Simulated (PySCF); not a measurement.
# C₅H₁₄Si₂: NMR shifts and electronic excitations in gas and solvents, part 2 of 2

PySCF 2.14.0. Atoms count from 0. Earlier steps stand in the parts before.

**5. Excited states and response: B3LYP/def2-SVPD**

The job: settings as JSON, then the geometry in Å.

```
{"job": {"kind": "uv", "xc": "B3LYP", "basis": "def2-SVPD", "dynamic": true, "nstates": 6, "ntriplets": 0}, "charge": 0, "multiplicity": 1}
C     -1.545934    -0.367343    -1.377305
C     -1.918664    -0.414887     0.103356
C     -3.358750     0.035265     0.344576
Si    -0.703067     0.594796     1.153476
C      1.059176     0.004137     0.896079
C      2.034858     0.754055     0.351010
Si     3.782844     0.148379     0.055984
H     -2.228882    -0.990217    -1.979397
H     -0.519862    -0.723937    -1.558076
H     -1.610667     0.660715    -1.771358
H     -1.816364    -1.458683     0.456900
H     -4.071352    -0.597339    -0.211309
H     -3.635952    -0.010260     1.409552
H     -3.513552     1.073382     0.005991
H     -0.769334     2.040849     0.764276
H     -1.078635     0.465216     2.598914
H      1.302217    -1.029487     1.188050
H      1.794284     1.787202     0.057790
H      3.892238    -1.270211     0.513830
H      4.132436     0.226850    -1.397169
H      4.772108     0.987396     0.802286
```

With the program's defaults for keys left out, this is: TDDFT B3LYP/def2-SVPD, vertical, gas phase, core orbitals frozen in the response.

The log of the run:

```text
coarse grid: 17360 points
cycle   1  E = -777.4772870174  dE =  1.002e-01  |g| = 4.811e-01  |ddm| = 6.205e+00
cycle   2  E = -777.4391754886  dE =  3.811e-02  |g| = 6.044e-01  |ddm| = 1.551e+00
cycle   3  E = -777.5415373120  dE = -1.024e-01  |g| = 4.694e-02  |ddm| = 8.699e-01
cycle   4  E = -777.5419907799  dE = -4.535e-04  |g| = 2.841e-02  |ddm| = 1.306e-01
cycle   5  E = -777.5421797275  dE = -1.889e-04  |g| = 9.729e-03  |ddm| = 4.843e-02
cycle   6  E = -777.5422030621  dE = -2.333e-05  |g| = 3.565e-03  |ddm| = 1.678e-02
cycle   7  E = -777.5422063951  dE = -3.333e-06  |g| = 4.522e-04  |ddm| = 4.915e-03
final grid: 155104 points
cycle   8  E = -777.6563980538  dE = -3.721e-05  |g| = 5.175e-03  |ddm| = 1.383e-01
cycle   9  E = -777.6563927119  dE =  5.342e-06  |g| = 6.797e-03  |ddm| = 1.782e-02
cycle  10  E = -777.6564055579  dE = -1.285e-05  |g| = 5.233e-04  |ddm| = 9.384e-03
cycle  11  E = -777.6564056145  dE = -5.659e-08  |g| = 2.643e-04  |ddm| = 1.004e-03
cycle  12  E = -777.6564056317  dE = -1.716e-08  |g| = 8.396e-05  |ddm| = 4.403e-04
cycle  13  E = -777.6564056335  dE = -1.834e-09  |g| = 1.948e-05  |ddm| = 1.376e-04
cycle  14  E = -777.6564056336  dE = -9.595e-11  |g| = 4.069e-06  |ddm| = 3.696e-05
converged SCF energy = -777.6564056336

Static polarisability (au): isotropic 122.468, principal 101.004 106.624 159.776

Singlet excitations
state   eV       nm        f      main configurations
  1   5.5742    222.4   0.03037   H-1->L 0.61, H->L 0.32
  2   6.0443    205.1   0.28310   H->L 0.54, H-2->L 0.31, H-1->L 0.12
  3   6.6997    185.1   0.27366   H-2->L 0.54, H-1->L 0.22, H->L 0.10
  4   6.8652    180.6   0.00010   H->L+1 0.93
  5   7.0982    174.7   0.01574   H-3->L 0.71, H->L+2 0.15
  6   7.1533    173.3   0.03396   H->L+2 0.67, H-3->L 0.14
```

Wall time 28 s (1 thread of AMD EPYC 9R45, shared host); peak memory 1.1 GiB.

The orbitals next to the gap, with their largest atomic shares:

| orbital | eV | atoms |
| --- | --- | --- |
| HOMO−3 | -9.05 | Si3 28 %, H14 18 %, H15 17 % |
| HOMO−2 | -8.40 | C4 17 %, Si3 16 %, C5 12 % |
| HOMO−1 | -7.93 | C4 24 %, C5 22 %, Si3 13 % |
| HOMO | -7.49 | C5 21 %, C4 19 %, C1 17 % |
| LUMO | -1.10 | C4 33 %, C5 32 %, Si6 8 % |
| LUMO+1 | 0.23 | Si6 28 %, Si3 10 %, C5 9 % |
| LUMO+2 | 0.48 | C2 18 %, Si3 10 %, H11 8 % |

With each of the 6 states as a Gaussian band of 0.4 eV half-width at 1/e, the curve within the window shown has maxima at 203 nm (ε 13,000), 186 nm (ε 13,000) L/(mol cm). Beyond the last state computed it falls off for lack of states. The curve at chosen wavelengths:

```csv
nm,ε (L/mol/cm)
166,1392
169,2612
173,5088
176,7489
179,9916
182,11736
186,12538
189,12184
192,11708
196,11718
199,12186
202,12595
205,12498
209,11276
212,9704
215,7893
218,6127
222,4147
225,3014
228,2160
232,1362
235,950
238,653
241,440
245,251
248,160
```

Further results of this job:

| property | computed |
| --- | --- |
| dipole moment (D) | 0.86 |
| polarisability (Å³) | 18.15 |
| HOMO–LUMO gap (eV) | 6.39 |
| −ε(HOMO) (eV) | 7.49 |
| C6 with itself (au) | 5269 |

**6. Excited states and response: B3LYP/def2-SVPD in chloroform**

Same as in step 5 but for these lines:

```diff
@@ -1,2 +1,2 @@
-{"job": {"kind": "uv", "xc": "B3LYP", "basis": "def2-SVPD", "dynamic": true, "nstates": 6, "ntriplets": 0}, "charge": 0, "multiplicity": 1}
+{"job": {"kind": "uv", "xc": "B3LYP", "basis": "def2-SVPD", "solvent": "chloroform", "nstates": 6, "ntriplets": 0}, "charge": 0, "multiplicity": 1}
 C     -1.545934    -0.367343    -1.377305
```

Method: TDDFT B3LYP/def2-SVPD, vertical, IEF-PCM chloroform (non-equilibrium linear response), core orbitals frozen in the response.

The log of the run:

```text
coarse grid: 17360 points
cycle   1  E = -777.4797857299  dE =  9.827e-02  |g| = 4.767e-01  |ddm| = 6.206e+00
cycle   2  E = -777.4463277857  dE =  3.346e-02  |g| = 5.871e-01  |ddm| = 1.552e+00
cycle   3  E = -777.5431081149  dE = -9.678e-02  |g| = 4.038e-02  |ddm| = 8.558e-01
cycle   4  E = -777.5434298729  dE = -3.218e-04  |g| = 2.417e-02  |ddm| = 1.109e-01
cycle   5  E = -777.5435682115  dE = -1.383e-04  |g| = 6.754e-03  |ddm| = 3.940e-02
cycle   6  E = -777.5435786293  dE = -1.042e-05  |g| = 2.929e-03  |ddm| = 1.240e-02
cycle   7  E = -777.5435808672  dE = -2.238e-06  |g| = 3.470e-04  |ddm| = 3.795e-03
final grid: 155104 points
cycle   8  E = -777.6577661253  dE = -3.748e-05  |g| = 5.099e-03  |ddm| = 1.380e-01
cycle   9  E = -777.6577615319  dE =  4.593e-06  |g| = 6.562e-03  |ddm| = 1.766e-02
cycle  10  E = -777.6577734437  dE = -1.191e-05  |g| = 4.518e-04  |ddm| = 9.120e-03
cycle  11  E = -777.6577734840  dE = -4.032e-08  |g| = 2.392e-04  |ddm| = 8.682e-04
cycle  12  E = -777.6577734979  dE = -1.390e-08  |g| = 7.376e-05  |ddm| = 3.931e-04
cycle  13  E = -777.6577734993  dE = -1.410e-09  |g| = 1.807e-05  |ddm| = 1.246e-04
cycle  14  E = -777.6577734994  dE = -8.208e-11  |g| = 3.653e-06  |ddm| = 3.244e-05
converged SCF energy = -777.6577734994

Static polarisability (au): isotropic 151.926, principal 130.609 134.295 190.874

Singlet excitations
state   eV       nm        f      main configurations
  1   5.5357    224.0   0.05279   H-1->L 0.52, H->L 0.41
  2   5.9688    207.7   0.37757   H->L 0.50, H-2->L 0.27, H-1->L 0.21
  3   6.6304    187.0   0.33434   H-2->L 0.61, H-1->L 0.23
  4   6.8395    181.3   0.00020   H->L+1 0.93
  5   7.0942    174.8   0.01701   H-3->L 0.81
  6   7.1574    173.2   0.02918   H->L+2 0.74, H-1->L+1 0.10
```

It took 25 s on 1 thread of AMD EPYC 9R45, shared host; peak memory 1.2 GiB.

This run: HOMO -7.37 eV, LUMO -1.00 eV; lowest singlet 5.54 eV.

**7. TDDFT and polarisability: B3LYP/def2-SVPD in tetrahydrofuran**

Same as in step 6 but for these lines:

```diff
@@ -1,2 +1,2 @@
-{"job": {"kind": "uv", "xc": "B3LYP", "basis": "def2-SVPD", "solvent": "chloroform", "nstates": 6, "ntriplets": 0}, "charge": 0, "multiplicity": 1}
+{"job": {"kind": "uv", "xc": "B3LYP", "basis": "def2-SVPD", "solvent": "tetrahydrofuran", "nstates": 6, "ntriplets": 0}, "charge": 0, "multiplicity": 1}
 C     -1.545934    -0.367343    -1.377305
```

Level: TDDFT B3LYP/def2-SVPD, vertical, IEF-PCM tetrahydrofuran (non-equilibrium linear response), core orbitals frozen in the response.

The log of the run:

```text
coarse grid: 17360 points
cycle   1  E = -777.4801423840  dE =  9.797e-02  |g| = 4.761e-01  |ddm| = 6.206e+00
cycle   2  E = -777.4473671331  dE =  3.278e-02  |g| = 5.846e-01  |ddm| = 1.554e+00
cycle   3  E = -777.5433444378  dE = -9.598e-02  |g| = 3.958e-02  |ddm| = 8.542e-01
cycle   4  E = -777.5436515443  dE = -3.071e-04  |g| = 2.370e-02  |ddm| = 1.086e-01
cycle   5  E = -777.5437847195  dE = -1.332e-04  |g| = 6.426e-03  |ddm| = 3.843e-02
cycle   6  E = -777.5437940955  dE = -9.376e-06  |g| = 2.811e-03  |ddm| = 1.192e-02
final grid: 155104 points
cycle   7  E = -777.6579740365  dE = -3.291e-05  |g| = 7.040e-03  |ddm| = 1.386e-01
cycle   8  E = -777.6579530503  dE =  2.099e-05  |g| = 1.134e-02  |ddm| = 2.344e-02
cycle   9  E = -777.6579872124  dE = -3.416e-05  |g| = 1.297e-03  |ddm| = 1.395e-02
cycle  10  E = -777.6579876714  dE = -4.590e-07  |g| = 1.616e-04  |ddm| = 1.870e-03
cycle  11  E = -777.6579876778  dE = -6.369e-09  |g| = 6.606e-05  |ddm| = 3.747e-04
cycle  12  E = -777.6579876789  dE = -1.108e-09  |g| = 1.864e-05  |ddm| = 1.297e-04
cycle  13  E = -777.6579876790  dE = -9.527e-11  |g| = 3.805e-06  |ddm| = 3.594e-05
converged SCF energy = -777.6579876790

Static polarisability (au): isotropic 157.380, principal 136.903 139.611 195.626

Singlet excitations
state   eV       nm        f      main configurations
  1   5.5324    224.1   0.05208   H-1->L 0.51, H->L 0.42
  2   5.9705    207.7   0.36526   H->L 0.49, H-2->L 0.28, H-1->L 0.21
  3   6.6347    186.9   0.33714   H-2->L 0.60, H-1->L 0.23
  4   6.8388    181.3   0.00024   H->L+1 0.92
  5   7.0965    174.7   0.01742   H-3->L 0.81
  6   7.1617    173.1   0.02930   H->L+2 0.74, H-1->L+1 0.11
```

It took 24 s on 1 thread of AMD EPYC 9R45, shared host; peak memory 1.2 GiB.

Key values: HOMO -7.35 eV, LUMO -0.99 eV; lowest singlet 5.53 eV.

**8. Side by side: NMR shifts**

Shifts (ppm) of some atoms, chosen among heavy atoms and hydrogens apart, with basis size and wall time:

| run | C4 | C5 | C1 | H16 | H10 | Si3 | Si6 | functions | time |
| --- | --- | --- | --- | --- | --- | --- | --- | --- | --- |
| PBE0/pcSseg-1 in chloroform | 163.0 | 155.8 | 14.2 | 7.24 | 0.95 | -20.4 | -65.3 | 203 | 17 s |
| PBE0/pcSseg-1 in tetrahydrofuran | 163.3 | 155.9 | 14.3 | 7.26 | 0.97 | -20.4 | -65.4 | 203 | 16 s |

The continuum's effect on the ground state:

| solvent | ε | polarisation energy (Eh) | μ (D) |
| --- | --- | --- | --- |
| chloroform | 4.71 | -0.0015 | 0.99 |
| tetrahydrofuran | 7.43 | -0.0017 | 1.02 |

**9. Side by side: electronic excitations**

Excitations and ground-state properties, with basis size and wall time:

| run | lowest singlet (eV) | brightest (eV) | f | gap (eV) | α (Å³) | μ (D) | functions | time |
| --- | --- | --- | --- | --- | --- | --- | --- | --- |
| B3LYP/def2-SVPD | 5.57 | 6.04 | 0.283 | 6.39 | 18.15 | 0.86 | 260 | 28 s |
| B3LYP/def2-SVPD in chloroform | 5.54 | 5.97 | 0.378 | 6.37 | 22.51 | 1.05 | 260 | 25 s |
| B3LYP/def2-SVPD in tetrahydrofuran | 5.53 | 5.97 | 0.365 | 6.36 | 23.32 | 1.09 | 260 | 24 s |

The continuum's effect on the ground state:

| solvent | ε | polarisation energy (Eh) | μ (D) |
| --- | --- | --- | --- |
| chloroform | 4.71 | -0.0015 | 1.05 |
| tetrahydrofuran | 7.43 | -0.0017 | 1.09 |

**10. Results**

The summary covers parts 1 to 2.

| quantity | value |
| --- | --- |
| point group | C1 |
| rotational constants (main isotopes) | 4.30, 0.62, 0.57 GHz |
| 13C shifts against TMS (PBE0/pcSseg-1, chloroform, means over atoms taken as alike) | 163.0, 155.8, 20.2, 14.2 ppm |
| 1H shifts against TMS (PBE0/pcSseg-1, chloroform, means over atoms taken as alike) | 7.24, 7.06, 4.16, 4.05, 1.04, 0.95 ppm |
| 29Si shifts against TMS (PBE0/pcSseg-1, chloroform) | -20.4, -65.3 ppm |
| lowest singlet (B3LYP/def2-SVPD) | 5.57 eV (222 nm), f = 0.030 |
| brightest single state of those computed | state 2, 6.04 eV, f = 0.283 |
| range of the shift of C4 | 163.0 to 163.3 ppm |
| range of the lowest singlet | 5.53 to 5.57 eV |

The optimisation took 5 steps and gained 0.242 eV; among the close pairs (by a distance rule), Si6–H20 changed most, from 1.445 to 1.497 Å. The lowest singlet, at 5.57 eV, is HOMO−1→LUMO 0.61, HOMO→LUMO 0.32 and is weak; of the 6 states computed, the strongest absorption comes from state 2 at 6.04 eV. Across the 2 runs the shift of C4 moves most, between 163.0 (PBE0/pcSseg-1 in chloroform) and 163.3 ppm (PBE0/pcSseg-1 in tetrahydrofuran). Part of that comes from the computed reference. The continuum holds electrostatics alone: no hydrogen bonds to the solvent, and the gas-phase geometry is kept. The lowest singlet runs from 5.53 eV (B3LYP/def2-SVPD in tetrahydrofuran) to 5.57 eV (B3LYP/def2-SVPD), while the orbital gap spans 6.36 to 6.39 eV. The lowest state need not be the same one in every run.
